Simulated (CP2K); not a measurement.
# CH5SeSn (SMILES [CH3][SnH][SeH]): GFN2-xTB

What is the vertical ionisation energy of CH5SeSn at GFN2-xTB? 

Program for the calculation: CP2K 2026.2.

1 further run of the same task is left out (set aside as unsound or not needed).

### Step 1. The structure to begin with

CH5SeSn: 8 atoms, total charge 0, spin state doublet. As SMILES, `[CH3][SnH][SeH]`. Geometry: a GFN2-xTB relaxation, a rough one for these elements and not checked as a minimum. This is one conformer, not always the lowest.

Bond lengths: C1–Sn2 2.273 Å, Sn2–Se3 2.600 Å, C1–H4 1.085 Å, C1–H5 1.084 Å, C1–H6 1.084 Å, Sn2–H7 1.814 Å, Se3–H8 1.435 Å. Angles: C1–Sn2–Se3 98.8°, C1–Sn2–H7 103.3°, Se3–Sn2–H7 95.4°, Sn2–C1–H4 109.7°, Sn2–C1–H5 106.7°, Sn2–C1–H6 110.3°, Sn2–Se3–H8 97.2°, H4–C1–H5 110.1°, H4–C1–H6 110.0°, H5–C1–H6 110.1°.

### Step 2. Energy and gradient at GFN2-xTB

run.inp

```
&GLOBAL
  PROJECT_NAME run
  RUN_TYPE ENERGY_FORCE
  PRINT_LEVEL MEDIUM
&END
&FORCE_EVAL
  METHOD QS
  &DFT
    MULTIPLICITY 2
    UNRESTRICTED_KOHN_SHAM T
    &QS
      METHOD XTB
      EPS_DEFAULT 1.0E-10
      &XTB
        GFN_TYPE TBLITE
        &TBLITE
          METHOD GFN2
        &END
        CHECK_ATOMIC_CHARGES F
      &END
    &END
    ! cluster boundary conditions
    &POISSON
      PERIODIC NONE
      POISSON_SOLVER ANALYTIC
    &END
    ! self-consistent field
    &SCF
      SCF_GUESS ATOMIC
      EPS_SCF 1.0E-07
      MAX_SCF 150
      ADDED_MOS 2
      &DIAGONALIZATION
        ALGORITHM STANDARD
      &END
      &MIXING
        METHOD DIRECT_P_MIXING
        ALPHA 0.4
      &END
      &SMEAR ON
        METHOD FERMI_DIRAC
        ELECTRONIC_TEMPERATURE [K] 300
      &END
    &END
    &PRINT
      &MOMENTS
        PERIODIC F
        REFERENCE COM
        MAX_MOMENT 1
      &END
      &MO ON
        ENERGIES T
        OCCUPATION_NUMBERS T
        NDIGITS 6
        &EACH
          QS_SCF 0
        &END
        ADD_LAST NUMERIC
      &END
      &HIRSHFELD OFF
      &END
    &END
  &END
  ! structure
  &SUBSYS
    ! box in angstrom
    &CELL
      ABC 15 16.8 15.2
      PERIODIC NONE
    &END
    &COORD
      UNIT bohr
      C     -1.5858015     2.2811262    -0.2220239
      Sn     2.2151748     0.2901297    -0.3964645
      Se     1.3370568    -3.2952666     2.8458709
      H     -1.9014991     2.9996946     1.6720864
      H     -3.0054582     0.8805746    -0.6891453
      H     -1.6425877     3.8197601    -1.5717986
      H      1.9343237    -1.7058180    -3.1693164
      H      2.6488102    -5.2702005     1.5307726
    &END
    &TOPOLOGY
      &CENTER_COORDINATES
      &END
    &END
  &END
  ! extra output
  &PRINT
    &FORCES ON
    &END
  &END
&END
```

Command:

```console
$ OMP_NUM_THREADS=1 cp2k.psmp -i run.inp > run.out 2>&1
```

Log (excerpt; [...] marks lines left out):

```text
CP2K| version string:                                       CP2K version 2026.2
[...]
 GLOBAL| Method name                                                        CP2K
[...]
 GLOBAL| Run type                                                   ENERGY_FORCE
[...]
                             - Atoms:                                          8
[...]
                             - Spherical basis functions:                     27
[...]
 Number of electrons:                                                         10
[...]
  *** SCF run converged in    29 steps ***
[...]
  Fermi energy:                                                -0.37070376172015
[...]
 TB_DIPOLE| Moment [Debye]          0.60081022       0.77658872      -0.83170006
 TB_DIPOLE| Derivative [a.u.]       0.00000000       0.00000000       0.00000000
[...]
 ENERGY| Total FORCE_EVAL ( QS ) energy [hartree]             -9.962090730749511
 FORCES| Atomic forces [hartree/bohr]
 FORCES|   Atom     x               y               z               |f|
 FORCES|      1 -9.17000071E-05  1.67452769E-04  3.84820907E-04   4.29577061E-04
 FORCES|      2  3.32320772E-04  2.71237577E-04  3.83250839E-04   5.75228759E-04
 FORCES|      3 -1.59993129E-04  6.56106034E-06 -4.08650472E-05   1.65259798E-04
 FORCES|      4 -1.14673451E-04  9.54924390E-05 -7.01775640E-05   1.64905114E-04
 FORCES|      5 -1.77323672E-04 -9.64924925E-05 -5.25391787E-05   2.08602136E-04
 FORCES|      6  4.96670813E-05  8.70487104E-05 -5.55875116E-05   1.14604836E-04
 FORCES|      7  5.44628678E-06 -5.16538304E-04 -5.52583088E-04   7.56432120E-04
 FORCES|      8  1.56256118E-04 -1.47617585E-05  3.68064367E-06   1.56995004E-04
 FORCES| Sum    -4.29886161E-17  2.74235387E-17 -3.49316387E-17
 FORCES| Total atomic force                                       6.18085025E-17
[...]
```

Wall time 0.32 s (1 thread of Arm Neoverse V1, shared host).

### Step 3. The singlet cation, same level

calc.inp

```
&GLOBAL
   PROJECT_NAME calc
   RUN_TYPE ENERGY_FORCE
   PRINT_LEVEL MEDIUM
&END GLOBAL

&FORCE_EVAL
   METHOD QS
   &DFT
      CHARGE 1
      ! Quickstep
      &QS
         METHOD XTB
         EPS_DEFAULT 1.0E-10
         &XTB
            GFN_TYPE TBLITE
            &TBLITE
               METHOD GFN2
            &END TBLITE
            CHECK_ATOMIC_CHARGES F
         &END XTB
      &END QS
      &POISSON
         PERIODIC NONE
         POISSON_SOLVER ANALYTIC
      &END POISSON
      ! SCF settings
      &SCF
         SCF_GUESS ATOMIC
         EPS_SCF 1.0E-07
         MAX_SCF 150
         ADDED_MOS 2
         &DIAGONALIZATION
            ALGORITHM STANDARD
         &END DIAGONALIZATION
         &MIXING
            METHOD DIRECT_P_MIXING
            ALPHA 0.4
         &END MIXING
         &SMEAR ON
            METHOD FERMI_DIRAC
            ELECTRONIC_TEMPERATURE [K] 300
         &END SMEAR
      &END SCF
      ! extra output
      &PRINT
         &MOMENTS
            PERIODIC F
            REFERENCE COM
            MAX_MOMENT 1
         &END MOMENTS
         &MO ON
            ENERGIES T
            OCCUPATION_NUMBERS T
            NDIGITS 6
            &EACH
               QS_SCF 0
            &END EACH
            ADD_LAST NUMERIC
         &END MO
         &HIRSHFELD OFF
         &END HIRSHFELD
      &END PRINT
   &END DFT
   &SUBSYS
      ! vacuum box
      &CELL
         ABC 15 16.8 15.2
         PERIODIC NONE
      &END CELL
      &COORD
         UNIT bohr
         C     -1.5858015     2.2811262    -0.2220239
         Sn     2.2151748     0.2901297    -0.3964645
         Se     1.3370568    -3.2952666     2.8458709
         H     -1.9014991     2.9996946     1.6720864
         H     -3.0054582     0.8805746    -0.6891453
         H     -1.6425877     3.8197601    -1.5717986
         H      1.9343237    -1.7058180    -3.1693164
         H      2.6488102    -5.2702005     1.5307726
      &END COORD
      &TOPOLOGY
         &CENTER_COORDINATES
         &END CENTER_COORDINATES
      &END TOPOLOGY
   &END SUBSYS
   ! extra output
   &PRINT
      &FORCES ON
      &END FORCES
   &END PRINT
&END FORCE_EVAL
```

Command:

```console
$ OMP_NUM_THREADS=1 cp2k.psmp -i calc.inp > calc.out 2>&1
```

Log (excerpt; [...] marks lines left out):

```text
CP2K| version string:                                       CP2K version 2026.2
[...]
 GLOBAL| Method name                                                        CP2K
[...]
 GLOBAL| Run type                                                   ENERGY_FORCE
[...]
                             - Atoms:                                          8
[...]
                             - Spherical basis functions:                     27
[...]
 Number of electrons:                                                         18
[...]
  *** SCF run converged in    43 steps ***
[...]
  Fermi energy:                                                -0.57113488558533
[...]
 TB_DIPOLE| Moment [Debye]         -1.85149255       0.38317443      -1.11782774
 TB_DIPOLE| Derivative [a.u.]       0.00000000       0.00000000       0.00000000
[...]
 ENERGY| Total FORCE_EVAL ( QS ) energy [hartree]             -9.493735973866148
 FORCES| Atomic forces [hartree/bohr]
 FORCES|   Atom     x               y               z               |f|
 FORCES|      1  2.75097381E-03  8.19572219E-03  2.75276679E-03   9.07278590E-03
 FORCES|      2 -2.19422526E-02 -1.50825396E-02  2.03226238E-03   2.67034743E-02
 FORCES|      3  3.87641189E-03  9.92466567E-03 -1.71961557E-03   1.07927122E-02
 FORCES|      4  1.08212201E-03  1.52708515E-03  3.99364214E-03   4.41045968E-03
 FORCES|      5  1.83827390E-03 -6.05411515E-03 -1.92019401E-03   6.61201226E-03
 FORCES|      6  1.72158163E-03  3.19490311E-03 -3.06302917E-03   4.74904168E-03
 FORCES|      7  7.95877685E-03  2.36830862E-03 -4.76549205E-04   8.31733814E-03
 FORCES|      8  2.71411247E-03 -4.07402995E-03 -1.59928335E-03   5.14993532E-03
 FORCES| Sum     4.77048956E-17  7.02563008E-17 -1.61329283E-16
 FORCES| Total atomic force                                       1.82315228E-16
[...]
```

It took 0.32 s on 1 thread of Arm Neoverse V1, shared host.

### Step 4. Results

Level: GFN2-xTB.

| quantity | value |
| --- | --- |
| doublet CH5SeSn: total energy | -9.96209 Eh |
| doublet CH5SeSn: dipole moment (from atomic charges alone) | 1.29 D |
| doublet CH5SeSn: HOMO energy (highest over α and β) | -10.24 eV |
| doublet CH5SeSn: LUMO energy (lowest over α and β) | -9.94 eV |
| doublet CH5SeSn: largest force on an atom | 0.039 eV/Å |
| singlet cation: total energy | -9.49374 Eh |
| singlet cation: HOMO energy | -15.81 eV |
| singlet cation: LUMO energy | -15.27 eV |
| singlet cation: HOMO–LUMO gap | 0.54 eV |
| singlet cation: largest force on an atom | 1.373 eV/Å |
| vertical ionisation energy (to the singlet cation) | 12.745 eV |

**Reading.** Removing an electron at fixed nuclei costs 12.74 eV (1230 kJ/mol). Only the singlet of the ionised species was computed; a triplet could lie lower. No empirical shift is applied, and without it xTB methods put this difference several eV too high. The dipole (doublet CH5SeSn) comes from point charges on the atoms alone, without atomic dipoles, so it is partial.
